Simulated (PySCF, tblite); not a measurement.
# C5H16AsBO: geometry, infrared bands and NMR shifts

Wanted: the infrared bands and NMR shifts of C5H16AsBO (`CCC[C@@H](C)O[BH2-][AsH3+]`), by calculation.

The runs use tblite 0.8.0 and PySCF 2.14.0, with density-fitted response routines of our own; the level of theory stands in each step. All values are computed, except where a source is named. Atoms count from 0, in the outputs and in this text.

## 1. The starting structure

24 atoms, charge 0, multiplicity 1; geometry from: force field or distance geometry start.

Bonds of the start (Å): C0–C1 1.46, C1–C2 1.49, C2–C3 1.49, C3–C4 1.47, C3–O5 1.42, O5–B6 1.48, B6–As7 2.05, C0–H8 1.12, C0–H9 1.09, C0–H10 1.15, C1–H11 1.14, C1–H12 1.13, C2–H13 1.13, C2–H14 1.12, C3–H15 1.13, C4–H16 1.12, C4–H17 1.09, C4–H18 1.14, B6–H19 1.20, B6–H20 1.20, As7–H21 1.55, As7–H22 1.57, As7–H23 1.55.

## 2. Relaxing the molecule with GFN2-xTB

The job: settings as JSON, then the geometry in Å.

```
{"job": {"kind": "relax", "xc": "GFN2-xTB", "basis": "xTB"}, "charge": 0, "multiplicity": 1}
C     -3.093100     0.464400    -0.466900
C     -2.432300    -0.743500     0.028500
C     -1.079700    -0.579600     0.636700
C      0.030800    -0.051500    -0.211600
C     -0.235600     1.303100    -0.709900
O      1.219200    -0.081700     0.569800
B      2.229300    -0.963600    -0.047500
As     3.948000     0.152800    -0.189200
H     -3.092900     0.540600    -1.580600
H     -2.783800     1.415800    -0.046300
H     -4.214400     0.349700    -0.238300
H     -3.094100    -1.239600     0.811300
H     -2.321700    -1.530600    -0.770600
H     -1.149200     0.086700     1.545200
H     -0.740900    -1.550400     1.089300
H      0.198400    -0.746500    -1.084200
H     -0.534300     1.979900     0.125600
H     -0.941700     1.387200    -1.537500
H      0.755500     1.741300    -1.055000
H      2.456900    -1.856900     0.718100
H      1.870000    -1.376800    -1.110600
H      4.596800    -0.086900    -1.573900
H      3.538400     1.660700    -0.053200
H      4.858600    -0.254700     0.991600
```

On the command line:

```bash
OMP_NUM_THREADS=1 python probes_run.py task.json out
```

One launch serves the whole session: the jobs run in the order shown.

What it wrote:

```text
step      E/eV     max force
  0    -720.53078    3.630
  1    -721.05545    1.283
  2    -721.22219    1.192
  3    -721.53128    1.197
  4    -721.71819    0.936
  5    -721.82374    0.674
  6    -721.88848    0.573
  7    -721.96682    0.751
  8    -722.05591    0.932
  9    -722.14982    0.926
 10    -722.23732    0.716
 11    -722.32266    0.705
 12    -722.40586    0.680
 13    -722.47339    0.670
 14    -722.51648    0.568
 15    -722.54618    0.384
 16    -722.56966    0.345
 17    -722.59394    0.418
 18    -722.62307    0.492
 19    -722.66044    0.516
 20    -722.70355    0.452
 21    -722.74221    0.311
 22    -722.77019    0.337
 23    -722.79270    0.374
 24    -722.81051    0.357
 25    -722.82367    0.270
 26    -722.83507    0.252
 27    -722.84875    0.268
 28    -722.86148    0.241
 29    -722.87120    0.179
 30    -722.87638    0.131
 31    -722.88022    0.128
 32    -722.88483    0.146
 33    -722.88984    0.204
 34    -722.89432    0.132
 35    -722.89840    0.125
 36    -722.90186    0.129
 37    -722.90610    0.136
 38    -722.90922    0.123
 39    -722.91121    0.100
 40    -722.91284    0.103
 41    -722.91475    0.134
 42    -722.91713    0.148
 43    -722.91989    0.154
 44    -722.92262    0.118
 45    -722.92515    0.110
 46    -722.92778    0.131
 47    -722.93073    0.151
 48    -722.93402    0.156
 49    -722.93734    0.123
 50    -722.94019    0.101
 51    -722.94245    0.134
 52    -722.94467    0.152
 53    -722.94701    0.117
 54    -722.94960    0.104
 55    -722.95174    0.123
 56    -722.95391    0.132
 57    -722.95607    0.117
 58    -722.95835    0.102
 59    -722.96053    0.115
 60    -722.96288    0.158
 61    -722.96563    0.154
 62    -722.96872    0.196
 63    -722.97107    0.180
 64    -722.97572    0.163
 65    -722.98193    0.166
 66    -722.99216    0.188
 67    -723.00281    0.233
 68    -723.01389    0.243
 69    -723.02429    0.192
 70    -723.03400    0.224
 71    -723.04169    0.436
 72    -723.05281    0.289
 73    -723.06986    0.285
 74    -723.07904    0.267
 75    -723.08668    0.203
 76    -723.09663    0.174
 77    -723.10116    0.193
 78    -723.10785    0.178
 79    -723.11208    0.172
 80    -723.11628    0.146
 81    -723.11989    0.116
 82    -723.12320    0.100
 83    -723.12589    0.109
 84    -723.12801    0.111
 85    -723.12988    0.104
 86    -723.13166    0.091
 87    -723.13424    0.116
 88    -723.13739    0.133
 89    -723.14097    0.142
 90    -723.14431    0.105
 91    -723.14708    0.097
 92    -723.14942    0.131
 93    -723.15187    0.132
 94    -723.15422    0.110
 95    -723.15620    0.106
 96    -723.15792    0.098
 97    -723.15961    0.104
 98    -723.16100    0.102
 99    -723.16251    0.092
100    -723.16382    0.075
101    -723.16498    0.073
102    -723.16616    0.083
103    -723.16750    0.067
104    -723.16875    0.080
105    -723.16981    0.074
106    -723.17069    0.066
107    -723.17151    0.057
108    -723.17220    0.061
109    -723.17276    0.052
110    -723.17327    0.041
111    -723.17388    0.047
112    -723.17461    0.048
113    -723.17545    0.056
114    -723.17639    0.068
115    -723.17759    0.073
116    -723.17924    0.096
117    -723.18118    0.083
118    -723.18289    0.077
119    -723.18392    0.064
120    -723.18444    0.088
121    -723.18485    0.046
122    -723.18513    0.040
123    -723.18532    0.034
124    -723.18548    0.032
125    -723.18567    0.029
126    -723.18587    0.033
127    -723.18616    0.037
128    -723.18665    0.044
129    -723.18739    0.067
130    -723.18828    0.074
131    -723.18920    0.059
132    -723.19012    0.060
133    -723.19123    0.066
134    -723.19259    0.068
135    -723.19396    0.066
136    -723.19513    0.059
137    -723.19615    0.061
138    -723.19724    0.071
139    -723.19839    0.072
140    -723.19943    0.077
141    -723.20011    0.074
142    -723.20105    0.062
143    -723.20177    0.043
144    -723.20248    0.052
145    -723.20280    0.054
146    -723.20324    0.050
147    -723.20389    0.051
148    -723.20445    0.053
149    -723.20502    0.061
150    -723.20579    0.063
151    -723.20684    0.069
152    -723.20807    0.081
153    -723.20931    0.081
154    -723.21033    0.083
155    -723.21130    0.073
156    -723.21251    0.063
157    -723.21393    0.051
158    -723.21493    0.052
159    -723.21551    0.047
160    -723.21612    0.041
161    -723.21664    0.038
162    -723.21698    0.047
163    -723.21729    0.038
164    -723.21767    0.047
165    -723.21837    0.054
166    -723.21905    0.060
167    -723.21964    0.064
168    -723.22024    0.058
169    -723.22092    0.056
170    -723.22169    0.063
171    -723.22235    0.072
172    -723.22316    0.067
173    -723.22432    0.054
174    -723.22492    0.063
175    -723.22563    0.052
176    -723.22672    0.062
177    -723.22716    0.049
178    -723.22813    0.059
179    -723.22940    0.071
180    -723.23041    0.066
181    -723.23201    0.078
182    -723.23374    0.111
183    -723.23596    0.122
184    -723.23813    0.148
185    -723.24081    0.170
186    -723.24425    0.099
187    -723.24756    0.096
188    -723.24926    0.092
189    -723.25117    0.107
190    -723.25251    0.068
191    -723.25367    0.079
192    -723.25458    0.091
193    -723.25607    0.077
194    -723.25682    0.055
195    -723.25762    0.067
196    -723.25838    0.054
197    -723.25903    0.066
198    -723.25996    0.049
199    -723.26074    0.046
200    -723.26120    0.056
201    -723.26173    0.066
202    -723.26249    0.067
203    -723.26334    0.056
204    -723.26413    0.059
205    -723.26489    0.069
206    -723.26557    0.063
207    -723.26647    0.082
208    -723.26754    0.064
209    -723.26879    0.053
210    -723.26987    0.063
211    -723.27084    0.057
212    -723.27174    0.055
213    -723.27260    0.062
214    -723.27336    0.054
215    -723.27417    0.059
216    -723.27476    0.048
217    -723.27519    0.041
218    -723.27551    0.034
219    -723.27584    0.035
220    -723.27615    0.025
221    -723.27632    0.029
222    -723.27644    0.027
223    -723.27654    0.026
224    -723.27662    0.019
225    -723.27669    0.017
226    -723.27676    0.017
227    -723.27683    0.016
228    -723.27689    0.015
229    -723.27695    0.013
230    -723.27699    0.014
231    -723.27703    0.015
232    -723.27709    0.017
233    -723.27717    0.020
234    -723.27726    0.020
235    -723.27735    0.018
236    -723.27743    0.017
237    -723.27753    0.021
238    -723.27765    0.025
239    -723.27780    0.024
240    -723.27793    0.017
241    -723.27800    0.013
242    -723.27803    0.009
```

Step by step: (not every step is listed)

| step | energy from step 0 (eV) | largest force (eV/Å) |
| --- | --- | --- |
| 0 | 0.0000 | 3.6297 |
| 1 | -0.5247 | 1.2830 |
| 2 | -0.6914 | 1.1922 |
| 3 | -1.0005 | 1.1967 |
| 4 | -1.1874 | 0.9357 |
| 5 | -1.2930 | 0.6736 |
| 6 | -1.3577 | 0.5726 |
| 7 | -1.4360 | 0.7505 |
| 8 | -1.5251 | 0.9317 |
| 30 | -2.3456 | 0.1308 |
| 52 | -2.4139 | 0.1517 |
| 74 | -2.5483 | 0.2666 |
| 96 | -2.6271 | 0.0977 |
| 118 | -2.6521 | 0.0766 |
| 140 | -2.6686 | 0.0773 |
| 162 | -2.6862 | 0.0470 |
| 184 | -2.7073 | 0.1477 |
| 206 | -2.7348 | 0.0632 |
| 228 | -2.7461 | 0.0149 |
| 237 | -2.7467 | 0.0210 |
| 238 | -2.7469 | 0.0255 |
| 239 | -2.7470 | 0.0240 |
| 240 | -2.7471 | 0.0168 |
| 241 | -2.7472 | 0.0134 |
| 242 | -2.7472 | 0.0092 |

Distances of close pairs at the start and the end, largest changes first:

| bond | before (Å) | after (Å) | change (Å) |
| --- | --- | --- | --- |
| B6–As7 | 2.054 | 3.680 | +1.626 |
| O5–B6 | 1.476 | 1.320 | -0.156 |
| As7–H22 | 1.568 | 1.495 | -0.074 |
| C0–H10 | 1.150 | 1.087 | -0.063 |
| As7–H23 | 1.546 | 1.484 | -0.062 |
| C0–C1 | 1.463 | 1.524 | +0.061 |
| C3–C4 | 1.468 | 1.525 | +0.057 |
| C4–H18 | 1.137 | 1.088 | -0.050 |

The next job starts from the end point, and lists it.

## 3. Harmonic vibrations with GFN2-xTB

The job: settings as JSON, then the geometry in Å.

```
{"job": {"kind": "ir", "xc": "GFN2-xTB", "basis": "xTB"}, "charge": 0, "multiplicity": 1}
C     -3.071413     0.096670    -0.097929
C     -1.962576    -0.510502     0.753983
C     -0.620961     0.195731     0.561746
C      0.002863    -0.042428    -0.825834
C      0.218830     1.258587    -1.591279
O      1.264529    -0.676806    -0.664620
B      1.549313    -1.883868    -1.117597
As     3.301125     0.865764     0.588968
H     -2.838731     0.019618    -1.157247
H     -3.204966     1.147948     0.147275
H     -4.012472    -0.418166     0.080955
H     -2.245751    -0.440039     1.806408
H     -1.851650    -1.570077     0.512727
H     -0.748407     1.266623     0.730080
H      0.087653    -0.172567     1.307459
H     -0.645042    -0.707843    -1.412748
H      0.895665     1.900942    -1.029241
H     -0.729367     1.768763    -1.736127
H      0.663471     1.051356    -2.562067
H      2.635127    -2.271583    -0.907128
H      0.756563    -2.539005    -1.699343
H      4.389813     1.386853     1.497296
H      2.397303     0.810675     1.778299
H      3.757344    -0.516885     0.876988
```

What it wrote:

```text
mode    cm-1     km/mol
  1     -53.0      1.40
  2     -44.6      0.48
  3      36.1      0.02
  4      69.2      0.13
  5      90.5      0.12
  6     107.3      4.21
  7     121.4      5.27
  8     196.6      0.02
  9     214.1      0.29
 10     225.7      0.66
 11     234.3      0.21
 12     262.5      0.38
 13     322.0      3.54
 14     337.6      0.23
 15     358.3      0.68
 16     437.3      0.81
 17     515.8      1.13
 18     538.5      2.08
 19     790.4      5.90
 20     851.1      1.94
 21     885.5     11.66
 22     889.2    100.07
 23     912.5      2.31
 24     959.9     15.57
 25     970.3     30.94
 26    1007.5    231.88
 27    1034.2     22.28
 28    1037.1    116.87
 29    1043.5     18.76
 30    1047.6     99.77
 31    1114.2      4.95
 32    1128.6     27.98
 33    1142.6     17.18
 34    1164.1      4.45
 35    1178.8      3.08
 36    1225.3      8.88
 37    1258.9      2.38
 38    1296.1      4.90
 39    1319.8      0.83
 40    1346.6     17.36
 41    1351.3    188.97
 42    1357.8     32.11
 43    1391.3      5.47
 44    1418.2      3.01
 45    1467.0      2.90
 46    1478.2      2.49
 47    1484.8      2.04
 48    1495.0      0.32
 49    1505.7      2.70
 50    1507.4      2.26
 51    1880.0    877.15
 52    1969.4    709.49
 53    2045.7    539.76
 54    2527.9    179.32
 55    2623.8    166.36
 56    2877.5     42.23
 57    2968.7     13.76
 58    2970.6     29.22
 59    2985.9     39.11
 60    2986.8     39.27
 61    3012.8     34.21
 62    3034.6     42.88
 63    3036.3     60.52
 64    3036.9     21.37
 65    3043.8     26.26
 66    3048.0     26.18
```

The strongest bands and the atoms that carry them (share of the mass-weighted mode):

| cm⁻¹ | km/mol | atoms |
| --- | --- | --- |
| 1008 | 231.9 | H23 41 %, H22 39 %, H21 17 % |
| 1037 | 116.9 | H23 36 %, H21 30 %, H22 27 % |
| 1351 | 189.0 | B6 38 %, O5 29 % |
| 1880 | 877.1 | H21 98 % |
| 1969 | 709.5 | H22 98 % |
| 2046 | 539.8 | H23 98 % |
| 2528 | 179.3 | H20 92 % |
| 2624 | 166.4 | H19 91 % |

The optimised geometry no longer has the bonds of the starting formula, so what follows describes that rearranged structure.

## 4. NMR shieldings: PBE0/pcSseg-1

Settings changed since step 3:

```diff
@@ -1,2 +1,2 @@
-{"job": {"kind": "ir", "xc": "GFN2-xTB", "basis": "xTB"}, "charge": 0, "multiplicity": 1}
+{"job": {"kind": "nmr", "xc": "PBE0", "basis": "pcSseg-1"}, "charge": 0, "multiplicity": 1}
 C     -3.071413     0.096670    -0.097929
```

Level: GIAO PBE0/pcSseg-1 NMR shielding, non-relativistic, gas phase.

What it wrote:

```text
coarse grid: 83144 points
cycle   1  E = -2535.1062628416  dE = -3.414e-01  |g| = 9.131e-01  |ddm| = 4.019e+00
cycle   2  E = -2535.0114782225  dE =  9.478e-02  |g| = 1.059e+00  |ddm| = 1.196e+00
cycle   3  E = -2535.1911984814  dE = -1.797e-01  |g| = 2.820e-01  |ddm| = 8.873e-01
cycle   4  E = -2535.2043505144  dE = -1.315e-02  |g| = 5.944e-02  |ddm| = 1.892e-01
cycle   5  E = -2535.2049345601  dE = -5.840e-04  |g| = 1.214e-02  |ddm| = 5.383e-02
cycle   6  E = -2535.2049709416  dE = -3.638e-05  |g| = 2.454e-03  |ddm| = 1.386e-02
cycle   7  E = -2535.2049721298  dE = -1.188e-06  |g| = 6.749e-04  |ddm| = 2.502e-03
final grid: 177488 points
cycle   8  E = -2535.2049927319  dE = -9.036e-08  |g| = 7.580e-04  |ddm| = 2.569e-03
cycle   9  E = -2535.2049926888  dE =  4.309e-08  |g| = 8.958e-04  |ddm| = 1.365e-03
cycle  10  E = -2535.2049928577  dE = -1.689e-07  |g| = 3.125e-05  |ddm| = 6.919e-04
cycle  11  E = -2535.2049928579  dE = -2.292e-10  |g| = 1.369e-05  |ddm| = 4.498e-05
converged SCF energy = -2535.2049928579

GIAO shielding tensors (ppm)
atom      isotropic    diamagn.    paramagn.     s11        s22        s33       span
  0 C      171.387     247.447     -76.060    157.168    170.840    186.153     28.985
  1 C      161.716     248.116     -86.400    153.116    161.201    170.831     17.714
  2 C      141.522     250.696    -109.174    126.068    137.960    160.538     34.469
  3 C       98.863     246.475    -147.612     71.934     80.756    143.898     71.964
  4 C      157.429     248.218     -90.789    136.728    156.366    179.194     42.466
  5 O       56.921     399.698    -342.777   -146.927     10.848    306.842    453.768
  6 B       56.778     197.955    -141.176     25.716     45.040     99.579     73.863
  7 As    1965.866    2875.925    -910.060   1865.810   1997.143   2034.644    168.833
  8 H       30.804      30.946      -0.142     26.161     31.029     35.223      9.062
  9 H       31.050      29.713       1.337     27.062     29.185     36.904      9.842
 10 H       30.504      27.348       3.156     25.717     27.381     38.414     12.697
 11 H       30.145      30.925      -0.780     24.516     28.917     37.002     12.486
 12 H       30.338      32.616      -2.278     25.741     29.745     35.529      9.787
 13 H       30.269      34.514      -4.244     26.925     31.513     32.370      5.445
 14 H       29.524      34.499      -4.976     23.757     29.853     34.962     11.205
 15 H       27.671      34.793      -7.122     25.347     27.579     30.088      4.742
 16 H       29.222      30.649      -1.427     24.705     29.332     33.629      8.924
 17 H       30.639      31.018      -0.379     26.326     29.660     35.932      9.606
 18 H       30.350      29.897       0.453     27.035     27.414     36.600      9.564
 19 H       26.838      32.371      -5.534     24.997     26.190     29.327      4.330
 20 H       26.523      32.280      -5.757     24.981     26.103     28.484      3.503
 21 H       29.652      28.273       1.379     22.073     23.146     43.736     21.662
 22 H       29.678      30.936      -1.257     22.264     26.231     40.540     18.276
 23 H       29.662      30.501      -0.839     21.849     25.397     41.740     19.891
```

It took 63 s on 1 thread of Arm Neoverse V2, shared host; peak memory 1.1 GiB.

Shifts follow as δ = σ(reference) − σ, with reference shieldings (ppm) from runs at the same level and on the same kind of geometry: 1H TMS 31.72, 13C TMS 186.9, 17O H2O 336.1, 11B BF3·OEt2 100.1, 75As AsH3 1989. The references are single molecules in the gas phase, so shifts against H2O, NH3, PH3, H3PO4 or CFCl3 are not on the usual liquid scales and can be off by tens of ppm. Shifts against hydride references such as AlH4− lie on their own scale. Each atom is listed at this fixed geometry, with no averaging over motion; a spectrum would average atoms that exchange fast.

| atoms | σ (ppm) | δ (ppm) |
| --- | --- | --- |
| C3 | 98.9 | 88.1 |
| C2 | 141.5 | 45.4 |
| C4 | 157.4 | 29.5 |
| C1 | 161.7 | 25.2 |
| C0 | 171.4 | 15.5 |
| H20 | 26.52 | 5.19 |
| H19 | 26.84 | 4.88 |
| H15 | 27.67 | 4.05 |
| H16 | 29.22 | 2.49 |
| H14 | 29.52 | 2.19 |
| H21 | 29.65 | 2.07 |
| H23 | 29.66 | 2.05 |
| H22 | 29.68 | 2.04 |
| H11 | 30.14 | 1.57 |
| H13 | 30.27 | 1.45 |
| H12 | 30.34 | 1.38 |
| H18 | 30.35 | 1.37 |
| H10 | 30.50 | 1.21 |
| H17 | 30.64 | 1.08 |
| H8 | 30.80 | 0.91 |
| H9 | 31.05 | 0.67 |
| O5 | 56.9 | 279.2 |
| B6 | 56.8 | 43.3 |
| As7 | 1966 | 23 |

Charges from the same density, by scheme (e):

| atoms | Mulliken | IAO | Hirshfeld | ESP fit |
| --- | --- | --- | --- | --- |
| C0 | -0.28 | -0.42 | -0.12 | -0.29 |
| C1 | -0.28 | -0.25 | -0.06 | 0.06 |
| C2 | -0.19 | -0.26 | -0.07 | -0.28 |
| C3 | -0.02 | 0.10 | 0.07 | 0.58 |
| C4 | -0.21 | -0.42 | -0.13 | -0.73 |
| O5 | -0.48 | -0.34 | -0.12 | -0.31 |
| B6 | 0.24 | 0.12 | 0.15 | 0.31 |
| As7 | -0.14 | 0.09 | 0.10 | -0.09 |

Mayer bond orders: C0–C1 1.05, C1–C2 1.05, C2–C3 0.95, C3–C4 1.04, C3–O5 0.80, O5–B6 1.28, B6–As7 -0.01.

Orbitals, density, ELF and potential are computed afterwards from the orbital file.

Frontier orbitals at PBE0/pcSseg-1, with the share of their density that lies nearest to each atom:

| orbital | energy (eV) | lies on |
| --- | --- | --- |
| HOMO | -7.38 | As7 56 %; H21 14 %; H22, H23 about 8 % each |
| LUMO | -0.26 | B6 44 %; H19, H20 about 16 % each; O5 15 % |

ELF in a plane through or near 7 of the atoms.

Ten even steps from '0' (0.00) to '9' (1.00):
```
0000000000000000000000000000
0000000000000000000000000000
0000000000000000000000000000
0000000000000000000000000000
0001772000000000000000000000
0009998223200078400010000000
0019998456400499900896000000
0007992426400399802998000000
0001342545200267504995100000
0000134232011597314236630000
0000025631786346006876740000
0000001103828679505962100000
0000000001685199900620000000
0000000254232028800000000000
0000000585258700000000000000
0000000132189950000000000000
0000000000059940000000000000
0000000000002100000000000000
0000000000000000000000000000
0000000000000000000000000000
```
The map spans 14.2 Å across and 11.1 Å up, centred on the molecule. Atoms in the plane (x, y in Å): C0 (3.1, 0.3), O5 (-1.2, -0.9), As7 (-3.3, 1.0), H9 (3.2, 1.2), H13 (0.7, 1.6), H15 (0.7, -1.3), H21 (-4.5, 2.0).

log10 of the density (e/Å³) in the same plane.

Ten even steps from '0' (-4.0) to '9' (2.2):
```
0000000000000000000000000000
0000000000000000000000000000
0000000000000000000000000000
0001122111100000000000000000
0012333332211122110100000000
0123454444322334322222100000
0124566555433455433443210000
0124566875433466544554321000
0123457985434566555665431000
0012456665445666556766432000
0012345555566666555665432000
0001233345687666545554321000
0000122335676566533433210000
0000012345555444432221100000
0000012344555543211100000000
0000001233445432100000000000
0000001122334332100000000000
0000000011122211000000000000
0000000000011100000000000000
0000000000000000000000000000
```
The map spans 14.2 Å across and 11.1 Å up, centred on the molecule. Atoms in the plane (x, y in Å): C0 (3.1, 0.3), O5 (-1.2, -0.9), As7 (-3.3, 1.0), H9 (3.2, 1.2), H13 (0.7, 1.6), H15 (0.7, -1.3), H21 (-4.5, 2.0).

On the surface of density 0.002 e/bohr³ the electrostatic potential runs from -0.67 V near As7 to 0.83 V near B6.

## 5. Results

| quantity | value |
| --- | --- |
| strongest single infrared mode (GFN2-xTB) | 1880 cm⁻¹, 877 km/mol |
| zero-point energy (GFN2-xTB) | 123.2 kcal/mol |
| 13C shifts against TMS (PBE0/pcSseg-1) | 88.1, 45.4, 29.5, 25.2, 15.5 ppm |
| 1H shifts against TMS (PBE0/pcSseg-1) | 5.19, 4.88, 4.05, 2.49, 2.19, 2.07, 2.05, 2.04, 1.57, 1.45, 1.38, 1.37, 1.21, 1.08 ppm and more |
| 17O shifts against H2O (PBE0/pcSseg-1) | 279.2 ppm |
| 11B shifts against BF3·OEt2 (PBE0/pcSseg-1) | 43.3 ppm |
| 75As shifts against AsH3 (PBE0/pcSseg-1) | 23 ppm |
| surface potential, least and greatest | -0.67 V and 0.83 V |

The optimisation took 242 steps and gained 2.747 eV; among the close pairs (by a distance rule), B6–As7 changed most, from 2.054 to 3.680 Å. The lowest mode is imaginary (53i cm⁻¹), so the xTB geometry is not a minimum. The strongest single mode, at 1880 cm⁻¹, moves mainly H21. Unscaled tight-binding wavenumbers are off by several per cent, some by more. Its intensities can rank the bands wrongly. The structure rearranged or came apart on optimisation; the results belong to the end geometry, not to the formula as drawn. Shifts at one fixed geometry are not the observed spectrum, which averages over the motion. At PBE0/pcSseg-1: Shielding is most anisotropic at O5 (span 454 ppm, paramagnetic term -343 ppm). Spin-orbit coupling is left out, which matters for shieldings and couplings at and beside the heavy atoms.
